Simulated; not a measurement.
# Hf2Ga3: a trial structure relaxed, part 2 of 2

Where does Hf2Ga3 go from the start given, A-type sesquioxide type (P-3m1, No. 164)?

DFT PBE, scalar-relativistic, plane waves, PAW. Earlier steps stand in the parts before.

### Step 4. Relaxing cell and atoms

input.yaml

```yaml
crystal:
  lattice:
    - [4.5844850968, 0.0, 0.0]
    - [-2.2922425484, 3.9702805571, 0.0]
    - [0.0, 0.0, 5.7444136199]
  atoms:
    - { symbol: Hf, position: [0.3333333333, 0.6666666667, 0.1504030033] }
    - { symbol: Hf, position: [0.6666666667, 0.3333333333, 0.8495969967] }
    - { symbol: Ga, position: [0.0, 0.0, 0.0] }
    - { symbol: Ga, position: [0.3333333333, 0.6666666667, 0.6328876442] }
    - { symbol: Ga, position: [0.6666666667, 0.3333333333, 0.3671123558] }
basis:
  ecutwfc: 420
kpoints:
  mp_grid: { grid: [12, 12, 8] }
hamiltonian:
  xc: pbe
scf:
  occupations: { method: gaussian, width: 0.1 }
output:
  forces: true
  stress: true
  eigenvalues: true
relax:
  adjacent_minimum: "off"
  f_tol: 0.01
  max_steps: 80
  cell: { stress_tol: 0.05 }
```

Started as:

```console
$ dft run input.yaml --threads 1 --pin off --max-ram 2560MiB --backend cpu --events-out ev --progress --plain --runs-dir out
```

Output:

```text
Warning: RAYON_NUM_THREADS=1 ignored (pool sized by the plan → 1); use --threads N
Engine: dft, x86_64-unknown-linux-gnu
Pseudopotentials: kind: paw
Pseudopotential: Hf, paw, valence charge 26, recommended cutoff 420 eV (normal), Hf.paw
Pseudopotential: Ga, paw, valence charge 13, recommended cutoff 420 eV (normal), Ga.paw
Functional definition: PBE
  parameter kappa = 0.804
  parameter beta = 0.06672455060314922
  exchange = pbe_x(kappa = kappa, mu = beta*pi^2/3)
  correlation = pbe_c(beta = beta)
Crystal: 5 atoms, lattice volume = 104.558 Å³
Basis set: ecut = 420 eV, 2065 PW (Γ), exchange–correlation on 64×64×80 points (8 copies of the dense FFT grid, shifted against one another)
Bands: 55, of which v1, the nominal top of the filled ones, is band 46 counted from 1 (45 counted from 0)
Symmetry: 12 space group operations
Space group: P-3m1 (ITA 164), of the structure as read, at distance tolerance 4.7e-5 Å
k-points: 131 of 1152
Non-local potential: Hf, projectors of the file, l = 0: 3, l = 1: 2, l = 2: 2, l = 3: 3
Non-local potential: Ga, projectors of the file, l = 0: 2, l = 1: 2, l = 2: 3, l = 3: 1
PAW form: soft (Blöchl's): semilocal exchange-correlation on the pseudo side does not see the compensation charge
PAW one-centre angular grid: Hf, 590 points (default); XC on 64 Gauss nodes
PAW one-centre angular grid: Ga, 590 points (default); XC on 64 Gauss nodes
Initial density: superposition of atomic densities (neutral atoms: chi_scale 0, normalization atom), corrected by the library's trained network
Initial wavefunctions: pseudopotential atomic-orbital guess
Functional: x = pbe(κ = 0.804, μ = 0.2195149727645171), c = pbe(β = 0.06672455060314922)
SCF iter   1: F=—  HF=-42792.412074 eV  |F-HF|=—  |Δ(HF+E_count)|=         —  Δρ=4.27e-3  dr2=6.21e-2  ethr=1.77e-3  ⟨swp⟩=6.1  Hψ=23260  notcnv=0
preconditioner: auto → LDOS  [metal: Δε(μ)=0.026 eV  Ē_g=16.583 eV  σ=0.100 eV  W_gap=0.15  n_scr=22 (ndim 8)  ℏωp=33.9 eV  f_vac=0.045  D(μ)=2.25/eV (n_scr^D=20)  β→1.0]
SCF iter   2: F=—  HF=-42792.402729 eV  |F-HF|=—  |Δ(HF+E_count)|=   9.35e-3  Δρ=2.85e-3  dr2=2.41e-2  ethr=6.83e-5  ⟨swp⟩=2.0  Hψ=13977  notcnv=0  defer=326
SCF iter   3: F=—  HF=-42792.397412 eV  |F-HF|=—  |Δ(HF+E_count)|=   5.32e-3  Δρ=7.10e-4  dr2=7.14e-4  ethr=2.65e-5  ⟨swp⟩=2.0  Hψ=13358  notcnv=0  defer=326
SCF iter   4: F=—  HF=-42792.397182 eV  |F-HF|=—  |Δ(HF+E_count)|=   2.30e-4  Δρ=1.87e-4  dr2=2.31e-5  ethr=7.84e-7  ⟨swp⟩=2.0  Hψ=12589  notcnv=0  defer=326
SCF iter   5: F=—  HF=-42792.397223 eV  |F-HF|=—  |Δ(HF+E_count)|=   4.02e-5  Δρ=7.31e-5  dr2=4.16e-6  ethr=2.53e-8  ⟨swp⟩=2.0  Hψ=12849  notcnv=0  defer=326
SCF iter   6: F=—  HF=-42792.397222 eV  |F-HF|=—  |Δ(HF+E_count)|=   7.88e-7  Δρ=2.16e-5  dr2=2.70e-7  ethr=4.57e-9  ⟨swp⟩=2.0  Hψ=12850  notcnv=0  defer=326
SCF iter   7: F=-42792.397222 eV  HF=-42792.397222 eV  |F-HF|=1.60e-8  |Δ(HF+E_count)|=   2.47e-7  Δρ=5.61e-6  dr2=1.53e-8  ethr=1.10e-10  ⟨swp⟩=9.3  Hψ=30273  notcnv=0
SCF 1 converged in 7 iterations: F = -42792.397222 eV  dr2 = 1.53e-8
relax step   1: F+E_penalty+E_count = -42792.39722213 eV  Δ(F+E_penalty+E_count) = +0.000e0 eV  max|allowed force component| = 9.781e-2 eV/Å  Δτ_max = 0.0000 Å  P = -0.079 GPa  Ω = 104.558 Å³  (7 SCF iters, dr2 threshold 1.00e-7 eV, accepted)
Crystal: 5 atoms, lattice volume = 104.488 Å³
Initial density: handed on by an earlier stage of this run
Initial wavefunctions: those handed on with the density
iter 1 solved again at ethr=8.16e-6 eV; its pass at ethr=3.10e-3 eV (dr2=7.42e-3 eV) is discarded
SCF iter   1: F=—  HF=-42792.397478 eV  |F-HF|=—  |Δ(HF+E_count)|=         —  Δρ=1.58e-3  dr2=7.42e-3  ethr=8.16e-6  ⟨swp⟩=2.0  Hψ=23778  notcnv=0
preconditioner: auto → LDOS  [metal: Δε(μ)=0.005 eV  Ē_g=16.564 eV  σ=0.100 eV  W_gap=0.03  n_scr=22 (ndim 8)  ℏωp=33.9 eV  f_vac=0.045  D(μ)=2.28/eV (n_scr^D=20)  β→1.0]
SCF iter   2: F=—  HF=-42792.396544 eV  |F-HF|=—  |Δ(HF+E_count)|=   9.34e-4  Δρ=9.61e-4  dr2=2.98e-3  ethr=8.15e-6  ⟨swp⟩=2.0  Hψ=12806  notcnv=0
SCF iter   3: F=—  HF=-42792.395909 eV  |F-HF|=—  |Δ(HF+E_count)|=   6.35e-4  Δρ=2.39e-4  dr2=8.22e-5  ethr=3.28e-6  ⟨swp⟩=2.0  Hψ=12896  notcnv=0
SCF iter   4: F=—  HF=-42792.395907 eV  |F-HF|=—  |Δ(HF+E_count)|=   2.10e-6  Δρ=4.77e-5  dr2=1.92e-6  ethr=9.04e-8  ⟨swp⟩=2.0  Hψ=12924  notcnv=0
SCF iter   5: F=-42792.395907 eV  HF=-42792.395908 eV  |F-HF|=5.45e-7  |Δ(HF+E_count)|=   6.94e-7  Δρ=2.13e-5  dr2=3.04e-7  ethr=5.49e-10  ⟨swp⟩=7.0  Hψ=34842  notcnv=0
SCF 2 converged in 5 iterations: F = -42792.395907 eV  dr2 = 3.04e-7
relax step   2: F+E_penalty+E_count = -42792.39590718 eV  Δ(F+E_penalty+E_count) = +1.315e-3 eV  max|allowed force component| = 1.661e-1 eV/Å  Δτ_max = 0.0198 Å  P = -0.253 GPa  Ω = 104.488 Å³  energy of the carried Pulay correction = +1.806e-5 eV  (5 SCF iters, dr2 threshold 5.00e-7 eV, rejected (line search))
Crystal: 5 atoms, lattice volume = 104.384 Å³
iter 1 solved again at ethr=3.63e-6 eV; its pass at ethr=3.10e-3 eV (dr2=3.30e-3 eV) is discarded
SCF iter   1: F=—  HF=-42792.398899 eV  |F-HF|=—  |Δ(HF+E_count)|=         —  Δρ=1.00e-3  dr2=3.31e-3  ethr=3.63e-6  ⟨swp⟩=1.6  Hψ=23401  notcnv=0
preconditioner: auto → LDOS  [metal: Δε(μ)=0.012 eV  Ē_g=16.571 eV  σ=0.100 eV  W_gap=0.07  n_scr=22 (ndim 8)  ℏωp=33.9 eV  f_vac=0.046  D(μ)=2.38/eV (n_scr^D=20)  β→1.0]
SCF iter   2: F=—  HF=-42792.398443 eV  |F-HF|=—  |Δ(HF+E_count)|=   4.57e-4  Δρ=5.85e-4  dr2=1.11e-3  ethr=3.63e-6  ⟨swp⟩=2.0  Hψ=12577  notcnv=0
SCF iter   3: F=—  HF=-42792.398218 eV  |F-HF|=—  |Δ(HF+E_count)|=   2.24e-4  Δρ=1.63e-4  dr2=4.11e-5  ethr=1.22e-6  ⟨swp⟩=2.0  Hψ=12908  notcnv=0
SCF iter   4: F=—  HF=-42792.398238 eV  |F-HF|=—  |Δ(HF+E_count)|=   1.96e-5  Δρ=3.16e-5  dr2=9.25e-7  ethr=4.51e-8  ⟨swp⟩=2.0  Hψ=12934  notcnv=0
SCF iter   5: F=—  HF=-42792.398236 eV  |F-HF|=—  |Δ(HF+E_count)|=   2.35e-6  Δρ=1.41e-5  dr2=1.65e-7  ethr=1.02e-9  ⟨swp⟩=2.0  Hψ=13184  notcnv=0
SCF iter   6: F=—  HF=-42792.398236 eV  |F-HF|=—  |Δ(HF+E_count)|=   5.74e-8  Δρ=3.14e-6  dr2=5.24e-9  ethr=1.81e-10  ⟨swp⟩=2.0  Hψ=13177  notcnv=0
SCF iter   7: F=—  HF=-42792.398236 eV  |F-HF|=—  |Δ(HF+E_count)|=   5.39e-9  Δρ=9.54e-7  dr2=4.05e-10  ethr=5.76e-12  ⟨swp⟩=2.0  Hψ=12853  notcnv=0
SCF iter   8: F=-42792.398236 eV  HF=-42792.398236 eV  |F-HF|=1.46e-11  |Δ(HF+E_count)|=  5.97e-10  Δρ=1.67e-7  dr2=1.78e-11  ethr=1.00e-12  ⟨swp⟩=5.1  Hψ=30634  notcnv=0
SCF 3 converged in 8 iterations: F = -42792.398236 eV  dr2 = 1.78e-11
relax step   3: F+E_penalty+E_count = -42792.39823560 eV  Δ(F+E_penalty+E_count) = -1.013e-3 eV  max|allowed force component| = 7.857e-3 eV/Å  Δτ_max = 0.0079 Å  P = -0.028 GPa  Ω = 104.384 Å³  energy of the carried Pulay correction = +4.510e-5 eV  (8 SCF iters, accepted)
Crystal: 5 atoms, lattice volume = 104.353 Å³
iter 1 solved again at ethr=1.28e-8 eV; its pass at ethr=3.10e-3 eV (dr2=1.16e-5 eV) is discarded
SCF iter   1: F=—  HF=-42792.398232 eV  |F-HF|=—  |Δ(HF+E_count)|=         —  Δρ=9.22e-5  dr2=1.22e-5  ethr=1.28e-8  ⟨swp⟩=2.1  Hψ=28631  notcnv=0
preconditioner: auto → LDOS  [metal: Δε(μ)=0.014 eV  Ē_g=16.571 eV  σ=0.100 eV  W_gap=0.08  n_scr=22 (ndim 8)  ℏωp=33.9 eV  f_vac=0.046  D(μ)=2.33/eV (n_scr^D=20)  β→1.0]
SCF iter   2: F=—  HF=-42792.398268 eV  |F-HF|=—  |Δ(HF+E_count)|=   3.56e-5  Δρ=4.70e-5  dr2=5.94e-6  ethr=1.28e-8  ⟨swp⟩=2.0  Hψ=11775  notcnv=0
SCF iter   3: F=—  HF=-42792.398266 eV  |F-HF|=—  |Δ(HF+E_count)|=   2.00e-6  Δρ=1.08e-5  dr2=1.02e-7  ethr=6.53e-9  ⟨swp⟩=2.0  Hψ=11759  notcnv=0
SCF iter   4: F=—  HF=-42792.398266 eV  |F-HF|=—  |Δ(HF+E_count)|=   1.74e-8  Δρ=4.10e-6  dr2=1.19e-8  ethr=1.12e-10  ⟨swp⟩=2.0  Hψ=12940  notcnv=0
SCF iter   5: F=-42792.398266 eV  HF=-42792.398266 eV  |F-HF|=7.86e-10  |Δ(HF+E_count)|=   5.78e-9  Δρ=1.10e-6  dr2=1.13e-9  ethr=8.02e-12  ⟨swp⟩=5.0  Hψ=27708  notcnv=0
SCF 4 converged in 5 iterations: F = -42792.398266 eV  dr2 = 1.13e-9
relax step   4: F+E_penalty+E_count = -42792.39826600 eV  Δ(F+E_penalty+E_count) = -3.040e-5 eV  max|allowed force component| = 5.297e-3 eV/Å  Δτ_max = 0.0011 Å  P = -0.008 GPa  Ω = 104.353 Å³  energy of the carried Pulay correction = +5.307e-5 eV  (5 SCF iters, dr2 threshold 7.30e-9 eV, accepted)
Initial wavefunctions: pseudopotential atomic-orbital guess (no wavefunctions were taken with the density)
iter 1 solved again at ethr=4.05e-8 eV; its pass at ethr=3.10e-3 eV (dr2=3.69e-5 eV) is discarded
SCF iter   1: F=—  HF=-42792.398179 eV  |F-HF|=—  |Δ(HF+E_count)|=         —  Δρ=2.75e-6  dr2=2.93e-9  ethr=4.05e-8  ⟨swp⟩=4.0  Hψ=44678  notcnv=0
eigensolver tolerance schedule: the retry pair's looser diagonalisation over-reported the residual by 12601.13 of it (diagonalisation noise at 0.20 of the residual, at the tolerance the schedule requests for it); recorded, not acted on — ethr = c·dr2/N_el stays at c = 1.0e-1
SCF iter   2: F=—  HF=-42792.398216 eV  |F-HF|=—  |Δ(HF+E_count)|=   3.70e-5  Δρ=2.36e-6  dr2=4.34e-9  ethr=3.21e-12  ⟨swp⟩=3.3  Hψ=19333  notcnv=0
SCF iter   3: F=—  HF=-42792.398216 eV  |F-HF|=—  |Δ(HF+E_count)|=   5.41e-9  Δρ=9.60e-7  dr2=7.33e-10  ethr=3.21e-12  ⟨swp⟩=3.0  Hψ=15003  notcnv=0
SCF iter   4: F=—  HF=-42792.398216 eV  |F-HF|=—  |Δ(HF+E_count)|=  8.80e-10  Δρ=1.89e-7  dr2=3.86e-11  ethr=1.00e-12  ⟨swp⟩=4.6  Hψ=35224  notcnv=0
SCF iter   5: F=-42792.398216 eV  HF=-42792.398216 eV  |F-HF|=0.00e0  |Δ(HF+E_count)|=  3.64e-11  Δρ=4.66e-8  dr2=2.05e-12  ethr=1.00e-12  ⟨swp⟩=4.9  Hψ=27704  notcnv=0
SCF 5 converged in 5 iterations: F = -42792.398216 eV  dr2 = 2.05e-12
relax step   5: F+E_penalty+E_count = -42792.39821605 eV  Δ(F+E_penalty+E_count) = +4.995e-5 eV  max|allowed force component| = 5.294e-3 eV/Å  Δτ_max = 0.0000 Å  P = -0.008 GPa  Ω = 104.353 Å³  stress off target by 1.85e-2 GPa  SCF on the basis re-selected at this cell (its energy is not comparable with the rows above)  (5 SCF iters)
basis re-selected at this cell: Δ(F+E_penalty+E_count) = +4.995e-5 eV, ΔP = +0.000 GPa vs the last step (what re-selecting the basis moved, of the pressure what is left beyond the Pulay correction that the steps carried, after the strain that the cell walked since its last selection, with what the two solves' SCF thresholds leave and, on support functions, any second-order correction that the steps lacked; it is no measure of the basis error at this ecutwfc). This SCF's stress stands 1.85e-2 GPa from its target on what of the cell is left free (relax.cell.stress_tol is 5.00e-2 GPa) and its largest allowed force component is 5.29e-3 eV/Å (relax.f_tol is 1.00e-2 eV/Å): within both
SCF converged after 5 iterations
Free energy (F): -42792.398216 eV
Harris-Foulkes:  -42792.398216 eV  (|F-HF|=0.00e0)
Internal energy: -42792.386545 eV  (E = F + TS)
E sigma→0 (E₀):  -42792.392381 eV
Entropy (-TS):   -0.011671 eV (-2.334 meV/atom)
Fermi energy:    13.507473 eV
--- Per-component energies (eV) ---
  E_band       = -226.003836
  E_kinetic    = 1193.907748
  E_local      = -17807.458419  (includes V_loc(G=0)·N_el)
  E_nonlocal   = -1222.858033
  E_hartree    = 8344.419013
  E_xc         = -808.257952
  E_vxc        = -707.283646  (∫ρ·V_xc dr)
  E_paw        = -19811.963001  (= ΣΔE_a)
  E_vpaw       = 1628.850875  (= ΣTr[D̂ρ^β])
  E_aug_tail   = -0.000323  (compensation charges beyond the density's cutoff)
  E_ewald      = -12680.175580
  E_smearing   = -0.011671  (= −TS)
  E_closure    = -0.000000  (closes the sum)
  Σ components = -42792.398216   (vs F -42792.398216, Δ=0.00e0)
--- Forces (eV/Å), atoms counted from 1 ---
  atom   1  Hf     0.00000000     0.00000000    -0.00091437
  atom   2  Hf    -0.00000000    -0.00000000     0.00091437
  atom   3  Ga     0.00000000    -0.00000000     0.00000000
  atom   4  Ga     0.00000000     0.00000000     0.00529449
  atom   5  Ga    -0.00000000    -0.00000000    -0.00529449
  max |Σ_I F_I| component: 1.39e-17 eV/Å
--- Stress (GPa, compression-positive) ---
       -0.002311       0.000000      -0.000000
        0.000000      -0.002311      -0.000000
       -0.000000      -0.000000      -0.018526
  P = ⅓ Tr σ = -0.0077 GPa (-0.077 kbar)
--- Band table (eV; the first three rows and the last of 131) ---
  k-point 0: bands = ["-48.6678", "-48.6372", "-17.4563", "-17.4563", "-17.3684", "-17.2785", "-17.2785", "-17.2180", "-1.1631", "-1.1631", "-1.1484", "-1.1276", "-1.1276", "-1.0789", "-1.0733", "-1.0733", "-1.0448", "-1.0448", "-1.0047", "-0.9884", "-0.9884", "-0.9425", "-0.9425", "1.3261", "1.3388", "1.3445", "1.3559", "1.3701", "1.3701", "1.3727", "1.3727", "1.3767", "1.3810", "1.3810", "1.3910", "1.3923", "1.3923", "3.9189", "7.9374", "8.0108", "10.9347", "10.9347", "12.6866", "12.6866", "13.4297", "13.4297", "13.8162", "14.6988", "15.9744", "15.9744", "16.4218", "17.2540", "18.0273", "18.0273", "18.1966"]
  k-point 1: bands = ["-48.6678", "-48.6372", "-17.4562", "-17.4562", "-17.3680", "-17.2785", "-17.2785", "-17.2191", "-1.1613", "-1.1613", "-1.1479", "-1.1266", "-1.1266", "-1.0749", "-1.0728", "-1.0728", "-1.0497", "-1.0497", "-1.0038", "-0.9898", "-0.9898", "-0.9391", "-0.9391", "1.3261", "1.3388", "1.3445", "1.3559", "1.3701", "1.3701", "1.3726", "1.3726", "1.3765", "1.3814", "1.3814", "1.3919", "1.3925", "1.3925", "3.9986", "7.2670", "8.6796", "10.8889", "10.8889", "12.6659", "12.6659", "13.5223", "13.5223", "13.7017", "14.3420", "16.0447", "16.0447", "16.5007", "17.1006", "17.6830", "17.6830", "18.6423"]
  k-point 2: bands = ["-48.6678", "-48.6372", "-17.4560", "-17.4560", "-17.3669", "-17.2787", "-17.2787", "-17.2219", "-1.1569", "-1.1569", "-1.1466", "-1.1231", "-1.1231", "-1.0717", "-1.0717", "-1.0649", "-1.0621", "-1.0621", "-1.0017", "-0.9923", "-0.9923", "-0.9320", "-0.9320", "1.3260", "1.3388", "1.3446", "1.3559", "1.3700", "1.3700", "1.3724", "1.3724", "1.3762", "1.3823", "1.3823", "1.3929", "1.3929", "1.3940", "4.2320", "6.5664", "9.4008", "10.7889", "10.7889", "12.5998", "12.5998", "13.1961", "13.7873", "13.7903", "13.7903", "16.0619", "16.0619", "16.4935", "17.2527", "17.5208", "17.5208", "19.3038"]
  k-point 130: bands = ["-48.6524", "-48.6524", "-17.5036", "-17.4595", "-17.4595", "-17.2491", "-17.2093", "-17.2093", "-1.1630", "-1.1630", "-1.1407", "-1.1111", "-1.1111", "-1.0895", "-1.0473", "-1.0473", "-1.0418", "-1.0207", "-1.0207", "-1.0170", "-0.9943", "-0.9943", "-0.9476", "1.3394", "1.3394", "1.3451", "1.3451", "1.3581", "1.3717", "1.3717", "1.3751", "1.3839", "1.3839", "1.3905", "1.3944", "1.3972", "1.3972", "7.1136", "7.5758", "7.5758", "9.3260", "9.3260", "10.2841", "12.6402", "12.6402", "13.6110", "14.4674", "15.0617", "15.3951", "15.3951", "16.0975", "16.0975", "18.4299", "18.4299", "18.8080"]
--- Relaxed structure (4 steps of the walk, 3 accepted, 1 SCFs on fresh bases) ---
  F+E_penalty+E_count = -42792.39821605 eV   max|allowed force component| = 5.294e-3 eV/Å   (the final SCF, on the basis selected at the relaxed cell)
  cell:  # Å, volume = 104.3533 Å³
    - [4.584154816896231, 1.1370040954689913e-32, -1.2365985922907715e-18]
    - [-2.2920774084481157, 3.969994526312977, 6.182992961453897e-19]
    - [-1.5494725461890127e-18, 5.557815526716118e-33, 5.733989980483967]
  atoms:
    - { symbol: Hf, position: [0.33333333333333337, 0.6666666666666667, 0.15189980036830658] }
    - { symbol: Hf, position: [0.6666666666666667, 0.33333333333333337, 0.8481001996316938] }
    - { symbol: Ga, position: [6.957645038043721e-35, 3.233910747093395e-36, 1.1324416146458258e-20] }
    - { symbol: Ga, position: [0.33333333333333337, 0.6666666666666667, 0.6330366228348789] }
    - { symbol: Ga, position: [0.6666666666666667, 0.33333333333333337, 0.3669633771651212] }
```

Wall time 1.7 min (1 thread of Intel Xeon 6975P-C (Granite Rapids), shared host); peak memory 0.8 GiB.

Relaxation path:

```csv
step,E - E(step 1) (eV/cell),largest force component (eV/Å),pressure (GPa),volume (Å³)
1,0.0000,0.0978,-0.08,104.56
2,0.0013,0.1661,-0.25,104.49
3,-0.0010,0.0079,-0.03,104.38
4,-0.0010,0.0053,-0.01,104.35
5,-0.0010,0.0053,-0.01,104.35
```

Step 1 is the start. Step 5 repeats the geometry before it on a plane-wave basis chosen anew for that cell, so its energy need not be comparable with the rows above. Step 2 was tried and not accepted.

|  | before | after | change |
| --- | --- | --- | --- |
| a (Å) | 4.584 | 4.584 | 0.0 % |
| b (Å) | 4.584 | 4.584 | 0.0 % |
| c (Å) | 5.744 | 5.734 | -0.2 % |
| volume (Å³/atom) | 20.91 | 20.87 | -0.2 % |
| shortest distance (Å) | 2.772 | 2.759 | -0.5 % |
| space group (0.01 Å) | P-3m1 | P-3m1 | same |

The run keeps the 12 symmetry operations of the start, so it could not have lowered the symmetry.

### Step 5. Results

What follows sums up all 2 parts. Changes of volume or cell count from the first structure of part 1.

Formation energies count from the elements, computed with the same settings in runs not shown here.

```
                          quantity                                                                       value
                              cell  a = 4.584 Å, b = 4.584 Å, c = 5.734 Å, α = 90.00°, β = 90.00°, γ = 120.00°
                       space group                                                             P-3m1 (No. 164)
                            volume                                                               20.87 Å³/atom
                   gap on the mesh                                                                none (metal)
formation energy from the elements                                                              -0.122 eV/atom
```

In words: The space group stayed P-3m1, and from the first guess the volume went from 17.35 to 20.87 Å³/atom. With -0.12 eV/atom it lies under the elements, which doesn't yet make it stable against other compounds of them. Spin-orbit coupling is left out for Hf.
